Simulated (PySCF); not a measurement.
# Solver options tried on BeI⁻

Do solver options change the result for BeI⁻, or only the number of cycles?

Method: each script names its method and basis; program: PySCF 2.14.0.

4 further runs of the same task are left out: 1 for a known fault of the program, 3 that didn't finish.

### 1 The system as given

BeI⁻: 2 atoms, charge -1, spin multiplicity 1.

Bond lengths: Be1–I2 1.984 Å.

### 2 The base run

Contents of input.py:

```python
from pyscf import gto, scf, mp

mol = gto.M(
    atom='Be 0 0 0; I 0 0 1.984',
    basis='ano-rcc-vdzp',
    charge=-1,
    spin=0,
    verbose=4,
)
mf = scf.UHF(mol)
mf = mf.sfx2c1e()
mf.kernel()
mp.MP2(mf, frozen=18).kernel()
mf.dip_moment()
print('orbital energies (hartree):', [e[max(0, n-3):n+3].round(4) for e, n in zip(mf.mo_energy, mol.nelec)])
```

The run is started by

```console
$ python input.py
```

Its log is not repeated here.

Base result: E(SCF) = -7127.271914 Eh, 9 cycles, E(MP2) − E(SCF) = -0.50401 Eh.

The bond length is a typed value, not an optimised one. The dipole of an ion depends on the origin.

### 3 Point-group symmetry on

Variant 1 changes point-group symmetry: off → on.

input.py, as its differences from that of step 2:

```diff
@@ -7,2 +7,3 @@
     spin=0,
+    symmetry=True,
     verbose=4,
```

The run is started by

```console
$ python input.py
```

Output:

```text
[lines on the frontier levels of each cycle are left out]
PySCF version 2.14.0

[INPUT] verbose = 4
[INPUT] num. atoms = 2
[INPUT] num. electrons = 58
[INPUT] charge = -1
[INPUT] spin (= nelec alpha-beta = 2S) = 0
[INPUT] symmetry True subgroup None
[INPUT] Mole.unit = angstrom
[INPUT] Symbol           X                Y                Z      unit          X                Y                Z       unit  Magmom
[INPUT]  1 Be     0.000000000000   0.000000000000   0.000000000000 AA    0.000000000000   0.000000000000   0.000000000000 Bohr   0.0
[INPUT]  2 I      0.000000000000   0.000000000000   1.984000000000 AA    0.000000000000   0.000000000000   3.749216631137 Bohr   0.0

nuclear repulsion = 56.5451455216935
point group symmetry = Coov
symmetry origin: [0.         0.         3.48611371]
symmetry axis x: [1. 0. 0.]
symmetry axis y: [0. 1. 0.]
symmetry axis z: [0. 0. 1.]
num. orbitals of irrep A1 = 21
num. orbitals of irrep E1x = 12
num. orbitals of irrep E1y = 12
num. orbitals of irrep E2x = 5
num. orbitals of irrep E2y = 5
num. orbitals of irrep E3x = 1
num. orbitals of irrep E3y = 1
number of shells = 7
number of NR pGTOs = 240
number of NR cGTOs = 57
basis = ano-rcc-vdzp
ecp = {}

******** <class 'pyscf.x2c.sfx2c1e.sfX2C1eSymAdaptedUHF'> ********
method = sfX2C1eSymAdaptedUHF
initial guess = minao
damping factor = 0
level_shift factor = 0
DIIS = <class 'pyscf.scf.diis.CDIIS'>
diis_start_cycle = 1
diis_space = 8
diis_damp = 0
SCF conv_tol = 1e-09
SCF conv_tol_grad = None
SCF max_cycles = 50
direct_scf = True
direct_scf_tol = 1e-13
number electrons alpha = 29  beta = 29

******** <class 'pyscf.x2c.sfx2c1e.SpinFreeX2CHelper'> ********
approx = 1e
xuncontract = 1
Freeze 0 electrons in irreps []
    58 free electrons in irreps A1 E1x E1y E2x E2y E3x E3y
Set gradient conv threshold to 3.16228e-05
init E= -7127.7161297059
cycle= 1 E= -7127.2534350938  delta_E= 0.463  |g|= 0.123  |ddm|= 1.24
cycle= 2 E= -7127.26939639036  delta_E= -0.016  |g|= 0.0582  |ddm|= 0.38
cycle= 3 E= -7127.27134605193  delta_E= -0.00195  |g|= 0.0171  |ddm|= 0.127
cycle= 4 E= -7127.27185630674  delta_E= -0.00051  |g|= 0.00575  |ddm|= 0.113
cycle= 5 E= -7127.27190510113  delta_E= -4.88e-05  |g|= 0.00221  |ddm|= 0.0336
cycle= 6 E= -7127.27191330579  delta_E= -8.2e-06  |g|= 0.000567  |ddm|= 0.0167
cycle= 7 E= -7127.27191367416  delta_E= -3.68e-07  |g|= 9.37e-05  |ddm|= 0.00302
cycle= 8 E= -7127.27191369337  delta_E= -1.92e-08  |g|= 2.27e-05  |ddm|= 0.000476
cycle= 9 E= -7127.27191369407  delta_E= -7e-10  |g|= 3.79e-06  |ddm|= 8.37e-05
Extra cycle  E= -7127.27191369408  delta_E= -8.19e-12  |g|= 2.08e-06  |ddm|= 7.49e-06
converged SCF energy = -7127.27191369408  <S^2> = -3.5527137e-15  2S+1 = 1

******** <class 'pyscf.mp.ump2.UMP2'> ********
nocc = (np.int64(11), np.int64(11)), nmo = (39, 39)
frozen orbitals 18
E(UMP2) = -7127.77592211309  E_corr = -0.504008419018763
E(SCS-UMP2) = -7127.71414526473  E_corr = -0.442231570653372
E_corr(same-spin) = -0.18759061404132
E_corr(oppo-spin) = -0.316417804977443
Dipole moment(X, Y, Z, Debye):  0.00000,  0.00000,  0.20112
orbital energies (hartree): [array([-0.2095, -0.2095,  0.0031,  0.3235,  0.3235,  0.4333]), array([-0.2095, -0.2095,  0.0031,  0.3235,  0.3235,  0.4333])]
```

Wall time 7.8 s (1 thread, shared host).

This run: E(SCF) = -7127.271914 Eh (no change), 9 cycles, E(MP2) − E(SCF) = -0.50401 Eh.

### 4 DIIS space 2

Variant 2 changes DIIS space: default → 2.

input.py, as its differences from that of step 2:

```diff
@@ -11,2 +11,3 @@
 mf = mf.sfx2c1e()
+mf.diis_space = 2
 mf.kernel()
```

The run is started by

```console
$ python input.py
```

Output:

```text
[... 7 set-up lines left out, the same as in an earlier log ...]
[INPUT] symmetry False subgroup None
[... 12 set-up lines left out, the same as in an earlier log ...]
******** <class 'pyscf.x2c.sfx2c1e.sfX2C1eUHF'> ********
method = sfX2C1eUHF
[... 5 set-up lines left out, the same as in an earlier log ...]
diis_space = 2
[... 12 set-up lines left out, the same as in an earlier log ...]
init E= -7127.7161297059
[... the frontier-level lines of each cycle are left out ...]
cycle= 1 E= -7127.25343509381  delta_E= 0.463  |g|= 0.123  |ddm|= 1.24
cycle= 2 E= -7127.26939639036  delta_E= -0.016  |g|= 0.0582  |ddm|= 0.38
cycle= 3 E= -7127.27134605194  delta_E= -0.00195  |g|= 0.0171  |ddm|= 0.127
cycle= 4 E= -7127.27179248341  delta_E= -0.000446  |g|= 0.00679  |ddm|= 0.0874
cycle= 5 E= -7127.27189370742  delta_E= -0.000101  |g|= 0.00355  |ddm|= 0.048
cycle= 6 E= -7127.27190833857  delta_E= -1.46e-05  |g|= 0.00187  |ddm|= 0.0149
cycle= 7 E= -7127.27191211669  delta_E= -3.78e-06  |g|= 0.00077  |ddm|= 0.00727
cycle= 8 E= -7127.27191333231  delta_E= -1.22e-06  |g|= 0.000381  |ddm|= 0.00464
cycle= 9 E= -7127.27191362931  delta_E= -2.97e-07  |g|= 0.000198  |ddm|= 0.00254
cycle= 10 E= -7127.2719136749  delta_E= -4.56e-08  |g|= 0.000108  |ddm|= 0.000765
cycle= 11 E= -7127.27191368836  delta_E= -1.35e-08  |g|= 4.51e-05  |ddm|= 0.000422
cycle= 12 E= -7127.27191369284  delta_E= -4.48e-09  |g|= 2.39e-05  |ddm|= 0.000277
cycle= 13 E= -7127.27191369384  delta_E= -1e-09  |g|= 1.25e-05  |ddm|= 0.000139
cycle= 14 E= -7127.271913694  delta_E= -1.56e-10  |g|= 6.57e-06  |ddm|= 3.9e-05
Extra cycle  E= -7127.27191369406  delta_E= -5.82e-11  |g|= 3.44e-06  |ddm|= 3.05e-05
converged SCF energy = -7127.27191369406  <S^2> = -7.1054274e-15  2S+1 = 1

******** <class 'pyscf.mp.ump2.UMP2'> ********
nocc = (np.int64(11), np.int64(11)), nmo = (39, 39)
frozen orbitals 18
E(UMP2) = -7127.77592228557  E_corr = -0.504008591516406
E(SCS-UMP2) = -7127.71414541691  E_corr = -0.442231722847749
E_corr(same-spin) = -0.187590677275314
E_corr(oppo-spin) = -0.316417914241092
Dipole moment(X, Y, Z, Debye): -0.00000,  0.00000,  0.20109
orbital energies (hartree): [array([-0.2095, -0.2095,  0.0031,  0.3235,  0.3235,  0.4333]), array([-0.2095, -0.2095,  0.0031,  0.3235,  0.3235,  0.4333])]
```

It took 7.9 s on 1 thread, shared host.

Outcome: E(SCF) = -7127.271914 Eh (no change), 14 cycles, E(MP2) − E(SCF) = -0.50401 Eh.

### 5 Level shift 1 hartree

Variant 3 changes level shift: none → 1 hartree.

input.py, as its differences from that of step 2:

```diff
@@ -11,2 +11,3 @@
 mf = mf.sfx2c1e()
+mf.level_shift = 1.0
 mf.kernel()
```

The run is started by

```console
$ python input.py
```

Output:

```text
[... 24 set-up lines left out, the same as in an earlier log ...]
level_shift factor = 1.0
[... 15 set-up lines left out, the same as in an earlier log ...]
init E= -7127.7161297059
[... the frontier-level lines of each cycle are left out ...]
cycle= 1 E= -7127.21014974766  delta_E= 0.506  |g|= 0.213  |ddm|= 1.39
cycle= 2 E= -7127.2447942428  delta_E= -0.0346  |g|= 0.116  |ddm|= 0.345
cycle= 3 E= -7127.25733043113  delta_E= -0.0125  |g|= 0.0762  |ddm|= 0.248
cycle= 4 E= -7127.26405247382  delta_E= -0.00672  |g|= 0.0532  |ddm|= 0.191
cycle= 5 E= -7127.26777171876  delta_E= -0.00372  |g|= 0.0378  |ddm|= 0.148
cycle= 6 E= -7127.26975455005  delta_E= -0.00198  |g|= 0.0262  |ddm|= 0.11
cycle= 7 E= -7127.27084284657  delta_E= -0.00109  |g|= 0.0182  |ddm|= 0.0881
cycle= 8 E= -7127.27138401422  delta_E= -0.000541  |g|= 0.0127  |ddm|= 0.0655
cycle= 9 E= -7127.27165484149  delta_E= -0.000271  |g|= 0.00883  |ddm|= 0.0493
cycle= 10 E= -7127.27178701245  delta_E= -0.000132  |g|= 0.00617  |ddm|= 0.0352
[... 7 lines of further cycles left out ...]
cycle= 18 E= -7127.27191327445  delta_E= -4.39e-07  |g|= 0.000356  |ddm|= 0.0022
cycle= 19 E= -7127.27191348881  delta_E= -2.14e-07  |g|= 0.000249  |ddm|= 0.00154
cycle= 20 E= -7127.27191359379  delta_E= -1.05e-07  |g|= 0.000174  |ddm|= 0.00108
cycle= 21 E= -7127.27191364506  delta_E= -5.13e-08  |g|= 0.000122  |ddm|= 0.000758
cycle= 22 E= -7127.27191367011  delta_E= -2.5e-08  |g|= 8.52e-05  |ddm|= 0.000531
cycle= 23 E= -7127.27191368237  delta_E= -1.23e-08  |g|= 5.95e-05  |ddm|= 0.000372
cycle= 24 E= -7127.27191368835  delta_E= -5.98e-09  |g|= 4.16e-05  |ddm|= 0.00026
cycle= 25 E= -7127.27191369127  delta_E= -2.92e-09  |g|= 2.91e-05  |ddm|= 0.000182
cycle= 26 E= -7127.27191369271  delta_E= -1.43e-09  |g|= 2.04e-05  |ddm|= 0.000127
cycle= 27 E= -7127.2719136934  delta_E= -6.89e-10  |g|= 1.42e-05  |ddm|= 8.87e-05
Extra cycle  E= -7127.27191369398  delta_E= -5.86e-10  |g|= 5.6e-06  |ddm|= 0.00013
converged SCF energy = -7127.27191369398  <S^2> = -1.7763568e-14  2S+1 = 1

******** <class 'pyscf.mp.ump2.UMP2'> ********
nocc = (np.int64(11), np.int64(11)), nmo = (39, 39)
frozen orbitals 18
E(UMP2) = -7127.77592257703  E_corr = -0.504008883050881
E(SCS-UMP2) = -7127.71414567145  E_corr = -0.442231977466883
E_corr(same-spin) = -0.187590787147124
E_corr(oppo-spin) = -0.316418095903757
Dipole moment(X, Y, Z, Debye): -0.00000, -0.00000,  0.20099
orbital energies (hartree): [array([-0.2095, -0.2095,  0.0031,  0.3235,  0.3235,  0.4333]), array([-0.2095, -0.2095,  0.0031,  0.3235,  0.3235,  0.4333])]
```

It took 7.8 s on 1 thread, shared host.

Result: E(SCF) = -7127.271914 Eh (no change), 27 cycles, E(MP2) − E(SCF) = -0.50401 Eh.

### 6 Smearing width 0.05 hartree

Variant 4 changes smearing width: none → 0.05 hartree; step after the SCF: mp2 → none.

input.py, as its differences from that of step 2:

```diff
@@ -1,2 +1,2 @@
-from pyscf import gto, scf, mp
+from pyscf import gto, scf
 
@@ -11,4 +11,4 @@
 mf = mf.sfx2c1e()
+mf = scf.addons.smearing_(mf, sigma=0.05, method='fermi')
 mf.kernel()
-mp.MP2(mf, frozen=18).kernel()
 mf.dip_moment()
```

The run is started by

```console
$ python input.py
```

Output:

```text
[... 20 set-up lines left out, the same as in an earlier log ...]
******** <class 'pyscf.scf.smearing.SmearingsfX2C1eUHF'> ********
method = SmearingsfX2C1eUHF
[... 18 set-up lines left out, the same as in an earlier log ...]
init E= -7127.7161297059
    sigma = 0.05  Optimized mu = -0.0347428573041  entropy = 2.00975853423
    Total E(T) = -7127.1566273695  Free energy = -7127.25711529621  E0 = -7127.20687133286
cycle= 1 E= -7127.1566273695  delta_E= 0.56  |g|= 0.246  |ddm|= 1.05
    sigma = 0.05  Optimized mu = 0.16830895014  entropy = 1.34997629196
    Total E(T) = -7127.21466045097  Free energy = -7127.28215926557  E0 = -7127.24840985827
cycle= 2 E= -7127.21466045097  delta_E= -0.058  |g|= 0.0963  |ddm|= 0.332
    sigma = 0.05  Optimized mu = 0.149940331539  entropy = 1.24333652511
    Total E(T) = -7127.22218871927  Free energy = -7127.28435554552  E0 = -7127.2532721324
cycle= 3 E= -7127.22218871927  delta_E= -0.00753  |g|= 0.0266  |ddm|= 0.122
    sigma = 0.05  Optimized mu = 0.145525028909  entropy = 1.17532269228
    Total E(T) = -7127.22609611371  Free energy = -7127.28486224833  E0 = -7127.25547918102
cycle= 4 E= -7127.22609611371  delta_E= -0.00391  |g|= 0.00843  |ddm|= 0.0981
    sigma = 0.05  Optimized mu = 0.146026965113  entropy = 1.16888089491
    Total E(T) = -7127.22646636886  Free energy = -7127.2849104136  E0 = -7127.25568839123
cycle= 5 E= -7127.22646636886  delta_E= -0.00037  |g|= 0.00285  |ddm|= 0.0337
    sigma = 0.05  Optimized mu = 0.146569436079  entropy = 1.17176315228
    Total E(T) = -7127.22632862804  Free energy = -7127.28491678566  E0 = -7127.25562270685
cycle= 6 E= -7127.22632862804  delta_E= 0.000138  |g|= 0.00102  |ddm|= 0.0142
    sigma = 0.05  Optimized mu = 0.146476984764  entropy = 1.1734494018
    Total E(T) = -7127.2262447028  Free energy = -7127.28491717289  E0 = -7127.25558093784
cycle= 7 E= -7127.2262447028  delta_E= 8.39e-05  |g|= 0.000199  |ddm|= 0.00298
    sigma = 0.05  Optimized mu = 0.146515541784  entropy = 1.17389766124
    Total E(T) = -7127.22622232141  Free energy = -7127.28491720447  E0 = -7127.25556976294
cycle= 8 E= -7127.22622232141  delta_E= 2.24e-05  |g|= 5.66e-05  |ddm|= 0.000715
    sigma = 0.05  Optimized mu = 0.146510614497  entropy = 1.17388553993
    Total E(T) = -7127.226222929  Free energy = -7127.284917206  E0 = -7127.2555700675
cycle= 9 E= -7127.226222929  delta_E= -6.08e-07  |g|= 5.37e-06  |ddm|= 0.00013
    sigma = 0.05  Optimized mu = 0.146511227166  entropy = 1.17387719902
    Total E(T) = -7127.22622334606  Free energy = -7127.28491720601  E0 = -7127.25557027603
cycle= 10 E= -7127.22622334606  delta_E= -4.17e-07  |g|= 1.15e-06  |ddm|= 1.98e-05
    sigma = 0.05  Optimized mu = 0.146511165845  entropy = 1.17387506628
    Total E(T) = -7127.2262234527  Free energy = -7127.28491720601  E0 = -7127.25557032936
cycle= 11 E= -7127.2262234527  delta_E= -1.07e-07  |g|= 2.38e-07  |ddm|= 1.83e-06
    sigma = 0.05  Optimized mu = 0.146511133237  entropy = 1.17387507075
    Total E(T) = -7127.22622345248  Free energy = -7127.28491720602  E0 = -7127.25557032925
cycle= 12 E= -7127.22622345248  delta_E= 2.21e-10  |g|= 4.88e-08  |ddm|= 3.52e-07
    sigma = 0.05  Optimized mu = 0.146511133283  entropy = 1.17387491751
    Total E(T) = -7127.22622346015  Free energy = -7127.28491720602  E0 = -7127.25557033308
Extra cycle  E= -7127.22622346015  delta_E= -7.67e-09  |g|= 2.41e-08  |ddm|= 5.89e-08
converged SCF energy = -7127.22622346015  <S^2> = -2.1316282e-14  2S+1 = 1
Dipole moment(X, Y, Z, Debye): -0.00000,  0.00000, -0.14871
orbital energies (hartree): [array([-0.2074, -0.2074,  0.0161,  0.3151,  0.3151,  0.4334]), array([-0.2074, -0.2074,  0.0161,  0.3151,  0.3151,  0.4334])]
```

Wall time 7.4 s (1 thread, shared host).

This run: E(SCF) = -7127.226223 Eh (+1.2433 eV from the base), 12 cycles.

The energy is that at the smeared occupations, without the entropy term.

### 7 All runs together

```
                        run  E(SCF) (hartree)  from base (eV)  cycles  gap (eV)                            after the SCF
                       base      -7127.271914               0       9      8.72  MP2 correlation -13.715 eV, core frozen
    point-group symmetry on      -7127.271914          0.0000       9      8.72  MP2 correlation -13.715 eV, core frozen
               DIIS space 2      -7127.271914          0.0000      14      8.72  MP2 correlation -13.715 eV, core frozen
      level shift 1 hartree      -7127.271914          0.0000      27      8.72  MP2 correlation -13.715 eV, core frozen
smearing width 0.05 hartree      -7127.226223         +1.2433      12       n/a                                      n/a
```

Wall time on 1 thread, shared host, start-up included: base 7.8 s; point-group symmetry on 7.8 s; DIIS space 2 7.9 s; level shift 1 hartree 7.8 s; smearing width 0.05 hartree 7.4 s.

Distance from each run's final energy (log10 hartree) by cycle:

| run | cycle 1 | cycle 2 | cycle 3 | cycle 5 | cycle 8 | cycle 12 |
| --- | --- | --- | --- | --- | --- | --- |
| base | -1.7 | -2.6 | -3.2 | -5.1 | -9.2 | done |
| point-group symmetry on | -1.7 | -2.6 | -3.2 | -5.1 | -9.1 | done |
| DIIS space 2 | -1.7 | -2.6 | -3.2 | -4.7 | -6.4 | -8.9 |
| level shift 1 hartree | -1.2 | -1.6 | -1.8 | -2.4 | -3.3 | -4.5 |
| smearing width 0.05 hartree | -1.2 | -1.9 | -2.4 | -3.6 | -5.9 | -8.1 |

In words: The highest filled level of this anion is positive: the basis lacks diffuse functions or the electron is not bound, so these numbers hang on the basis. No change of the SCF energy comes from point-group symmetry on or DIIS space 2 or level shift 1 hartree. The base needs 9 cycles and the run with level shift 1 hartree needs 27.
